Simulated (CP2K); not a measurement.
# SiAsH5O (SMILES [SiH3]O[AsH2]): PM6

What is the vertical singlet–triplet gap of SiAsH5O at PM6? 

The calculation is run with CP2K 2026.2.

4 further runs of the same task are left out: 2 that didn't finish, 2 set aside as unsound or not needed.

## 1. The structure to begin with

The species is SiAsH5O (8 atoms), meant as a singlet with charge 0. As SMILES, `[SiH3]O[AsH2]`. The shape comes from GFN2-xTB, which is rough for such elements, and wasn't checked as a minimum. This is one conformer, not always the lowest.

Bond lengths: Si1–O2 1.624 Å, O2–As3 1.796 Å, Si1–H4 1.468 Å, Si1–H5 1.469 Å, Si1–H6 1.458 Å, As3–H7 1.511 Å, As3–H8 1.506 Å. Angles: Si1–O2–As3 133.9°, O2–Si1–H4 110.6°, O2–Si1–H5 110.6°, O2–Si1–H6 100.1°, O2–As3–H7 95.1°, O2–As3–H8 92.4°, H4–Si1–H5 108.8°, H4–Si1–H6 113.4°, H5–Si1–H6 113.1°, H7–As3–H8 88.9°.

## 2. Energy and forces at PM6

File gas.inp:

```
&GLOBAL
 PROJECT gas
 RUN_TYPE ENERGY_FORCE
 PRINT_LEVEL MEDIUM
&END GLOBAL

&FORCE_EVAL
 METHOD Quickstep
 &DFT
  &QS
   METHOD PM6
   EPS_DEFAULT 1.0E-10
   &SE
    &COULOMB
     CUTOFF [angstrom] 50
     RC_RANGE [angstrom] 0
    &END COULOMB
    &EXCHANGE
     CUTOFF [angstrom] 50
     RC_RANGE [angstrom] 0
    &END EXCHANGE
   &END SE
  &END QS
  &POISSON
   PERIODIC NONE
   POISSON_SOLVER ANALYTIC
  &END POISSON
  &SCF
   SCF_GUESS ATOMIC
   EPS_SCF 1.0E-06
   MAX_SCF 40
   &OT
    MINIMIZER DIIS
    PRECONDITIONER FULL_SINGLE_INVERSE
   &END OT
   &OUTER_SCF
    EPS_SCF 1.0E-06
    MAX_SCF 5
   &END OUTER_SCF
  &END SCF
  &PRINT
   &MOMENTS
    PERIODIC F
    REFERENCE COM
    MAX_MOMENT 1
   &END MOMENTS
   &MO_CUBES
    NLUMO 1
    NHOMO -1
    WRITE_CUBE F
   &END MO_CUBES
   &HIRSHFELD OFF
   &END HIRSHFELD
  &END PRINT
 &END DFT
 &SUBSYS
  &CELL
   ABC 13.5 14.2 13
   PERIODIC NONE
  &END CELL
  &COORD
   Si    -0.624110     1.105340    -0.404670
   O     -0.290580    -0.276070     0.381750
   As     0.671690    -1.738400    -0.021830
   H     -1.304520     0.824730    -1.674860
   H      0.610230     1.851040    -0.683620
   H     -1.478420     1.760990     0.578860
   H      1.980200    -1.181730     0.488320
   H      0.435500    -2.345900     1.336050
  &END COORD
  &TOPOLOGY
   &CENTER_COORDINATES
   &END CENTER_COORDINATES
  &END TOPOLOGY
 &END SUBSYS
 &PRINT
  &FORCES ON
  &END FORCES
 &END PRINT
&END FORCE_EVAL
```

Launch:

```bash
$ OMP_NUM_THREADS=1 cp2k.psmp -i gas.inp > gas.out 2>&1
```

Output:

```text
CP2K| version string:                                       CP2K version 2026.2
[...]
 GLOBAL| Method name                                                        CP2K
[...]
 GLOBAL| Run type                                                   ENERGY_FORCE
[...]
                             - Atoms:                                          8
[...]
                             - Spherical basis functions:                     27
[...]
 Number of electrons:                                                         20
[...]
     1 OT DIIS     0.80E-01    0.0     0.25484080       -17.1319213922 -1.71E+01
[...]
    12 OT DIIS     0.80E-01    0.0     0.00000095       -20.5428682048 -8.89E-11
  *** SCF run converged in    12 steps ***
  Core-core repulsion energy [eV]:                            831.42445535478089
  Core Hamiltonian energy [eV]:                              -900.87847410753932
  Two-electron integral energy [eV]:                         -979.09170696311685
  Electronic energy [eV]:                                   -1390.42432758909763
  Total energy [eV]:                                         -558.99987223431685
  Atomic reference energy [eV]:                               556.43384125434216
  Heat of formation [kcal/mol]:                               -59.17408484019314
[...]
 SE_DIPOLE| Moment [Debye]         -2.35446770       2.67988341       0.14717703
 SE_DIPOLE| Derivative [a.u.]       0.00000000       0.00000000       0.00000000
 *** WARNING in qs_scf_post_se.F:140 :: Printing of MO cube files not ***
 *** implemented for Semi-Empirical method.                           ***
 ENERGY| Total FORCE_EVAL ( QS ) energy [hartree]            -20.542868204797454
 FORCES| Atomic forces [hartree/bohr]
 FORCES|   Atom     x               y               z               |f|
 FORCES|      1 -4.83687127E-03  5.54376227E-07  8.86721262E-03   1.01006328E-02
 FORCES|      2 -1.10834757E-02  2.70630015E-02 -9.83822149E-03   3.08551468E-02
 FORCES|      3  1.78065467E-02 -2.67128297E-02  4.84005256E-03   3.24665133E-02
 FORCES|      4  1.63999617E-04  6.11762485E-04  1.50456552E-03   1.63244192E-03
 FORCES|      5 -1.51925146E-03 -5.58812320E-04  7.01953041E-04   1.76440763E-03
 FORCES|      6 -2.05117531E-03  6.35867290E-03 -2.84972555E-03   7.26367517E-03
 FORCES|      7  6.32556033E-03  2.30490302E-03 -5.35125778E-03   8.60007275E-03
 FORCES|      8 -4.80533289E-03 -9.06725221E-03  2.12542108E-03   1.04796804E-02
 FORCES| Sum    -2.49800181E-16 -1.52655666E-16  5.55111512E-17
 FORCES| Total atomic force                                       2.97968741E-16
[...]
```

Run time: 0.93 s. Hardware: 1 thread of Arm Neoverse N1, shared host; peak memory 0.14 GiB.

## 3. The triplet at the same level

File molecule.inp:

```
&GLOBAL
   PROJECT molecule
   RUN_TYPE ENERGY_FORCE
   PRINT_LEVEL MEDIUM
&END GLOBAL

&FORCE_EVAL
   METHOD Quickstep
   &DFT
      MULTIPLICITY 3
      UKS T
      # Quickstep
      &QS
         METHOD PM6
         EPS_DEFAULT 1.0E-10
         &SE
            &COULOMB
               CUTOFF [angstrom] 50
               RC_RANGE [angstrom] 0
            &END COULOMB
            &EXCHANGE
               CUTOFF [angstrom] 50
               RC_RANGE [angstrom] 0
            &END EXCHANGE
         &END SE
      &END QS
      # cluster boundary conditions
      &POISSON
         PERIODIC NONE
         POISSON_SOLVER ANALYTIC
      &END POISSON
      &SCF
         SCF_GUESS ATOMIC
         EPS_SCF 1.0E-06
         MAX_SCF 100
         &DIAGONALIZATION
            ALGORITHM STANDARD
         &END DIAGONALIZATION
         &MIXING
            METHOD DIRECT_P_MIXING
            ALPHA 0.4
         &END MIXING
      &END SCF
      # extra output
      &PRINT
         &MOMENTS
            PERIODIC F
            REFERENCE COM
            MAX_MOMENT 1
         &END MOMENTS
         &MO ON
            ENERGIES T
            OCCUPATION_NUMBERS T
            NDIGITS 6
            &EACH
               QS_SCF 0
            &END EACH
            ADD_LAST NUMERIC
         &END MO
         &HIRSHFELD OFF
         &END HIRSHFELD
      &END PRINT
   &END DFT
   # structure
   &SUBSYS
      # box in angstrom
      &CELL
         ABC 13.5 14.2 13
         PERIODIC NONE
      &END CELL
      &COORD
         Si    -0.624110     1.105340    -0.404670
         O     -0.290580    -0.276070     0.381750
         As     0.671690    -1.738400    -0.021830
         H     -1.304520     0.824730    -1.674860
         H      0.610230     1.851040    -0.683620
         H     -1.478420     1.760990     0.578860
         H      1.980200    -1.181730     0.488320
         H      0.435500    -2.345900     1.336050
      &END COORD
      &TOPOLOGY
         &CENTER_COORDINATES
         &END CENTER_COORDINATES
      &END TOPOLOGY
   &END SUBSYS
   # extra output
   &PRINT
      &FORCES ON
      &END FORCES
   &END PRINT
&END FORCE_EVAL
```

Launch:

```bash
$ OMP_NUM_THREADS=1 cp2k.psmp molecule.inp > molecule.out
```

Output:

```text
CP2K| version string:                                       CP2K version 2026.2
[...]
 GLOBAL| Method name                                                        CP2K
[...]
 GLOBAL| Run type                                                   ENERGY_FORCE
[...]
                             - Atoms:                                          8
[...]
                             - Spherical basis functions:                     27
[...]
 Number of electrons:                                                         11
[...]
     1 P_Mix/Diag. 0.40E+00    0.0     0.48403500       -16.3194765094 -1.63E+01
[...]
    25 DIIS/Diag.  0.30E-06    0.0     0.00000073       -20.4091601207 -8.53E-12
  *** SCF run converged in    25 steps ***
  Core-core repulsion energy [eV]:                            831.42445535478089
  Core Hamiltonian energy [eV]:                              -896.00497469809966
  Two-electron integral energy [eV]:                         -981.56194178270368
  Electronic energy [eV]:                                   -1386.78594558945156
  Total energy [eV]:                                         -555.36149023467055
  Atomic reference energy [eV]:                               556.43384125434216
  Heat of formation [kcal/mol]:                                24.72900394099521
[...]
 SE_DIPOLE| Moment [Debye]         -2.23603365       3.40492231       0.95326751
 SE_DIPOLE| Derivative [a.u.]       0.00000000       0.00000000       0.00000000
 ENERGY| Total FORCE_EVAL ( QS ) energy [hartree]            -20.409160120717289
 FORCES| Atomic forces [hartree/bohr]
 FORCES|   Atom     x               y               z               |f|
 FORCES|      1 -7.37320552E-03  1.49715805E-02 -6.85148912E-04   1.67027486E-02
 FORCES|      2 -2.00358549E-02  1.85915292E-02  6.76508058E-05   2.73328560E-02
 FORCES|      3  4.04991360E-02 -2.78960337E-02  3.69908916E-02   6.15361258E-02
 FORCES|      4 -6.44932066E-04  1.29810613E-03  5.87374827E-04   1.56397765E-03
 FORCES|      5 -1.82585373E-03  1.10279198E-03 -1.09329999E-04   2.13584762E-03
 FORCES|      6 -2.54621087E-03  8.17205192E-03 -3.07791502E-03   9.09610814E-03
 FORCES|      7  5.56016841E-03 -1.51996740E-03 -2.23071331E-02   2.30398342E-02
 FORCES|      8 -1.36332474E-02 -1.47200587E-02 -1.14663902E-02   2.31089521E-02
 FORCES| Sum     1.66533454E-16 -1.24900090E-16 -2.77555756E-17
 FORCES| Total atomic force                                       2.10009037E-16
[...]
```

Run time: 0.46 s. Hardware: 1 thread of Arm Neoverse N1, shared host; peak memory 0.14 GiB.

## 4. What came out

At PM6:

| quantity | value |
| --- | --- |
| singlet: total energy | -20.54287 Eh |
| singlet: dipole moment | 3.57 D |
| singlet: heat of formation at this unrelaxed shape | -59.2 kcal/mol |
| singlet: largest force on an atom | 1.669 eV/Å |
| triplet: total energy | -20.40916 Eh |
| triplet: dipole moment | 4.18 D |
| triplet: HOMO energy (highest over α and β) | -6.61 eV |
| triplet: heat of formation at this unrelaxed shape | 24.7 kcal/mol |
| triplet: largest force on an atom | 3.164 eV/Å |
| vertical energy of the triplet above the singlet | 3.638 eV |

What this shows: At this shape the triplet lies 3.64 eV (84 kcal/mol) above the singlet. The largest force (singlet) is 1.67 eV/Å: the shape isn't a stationary point for this species at this level.
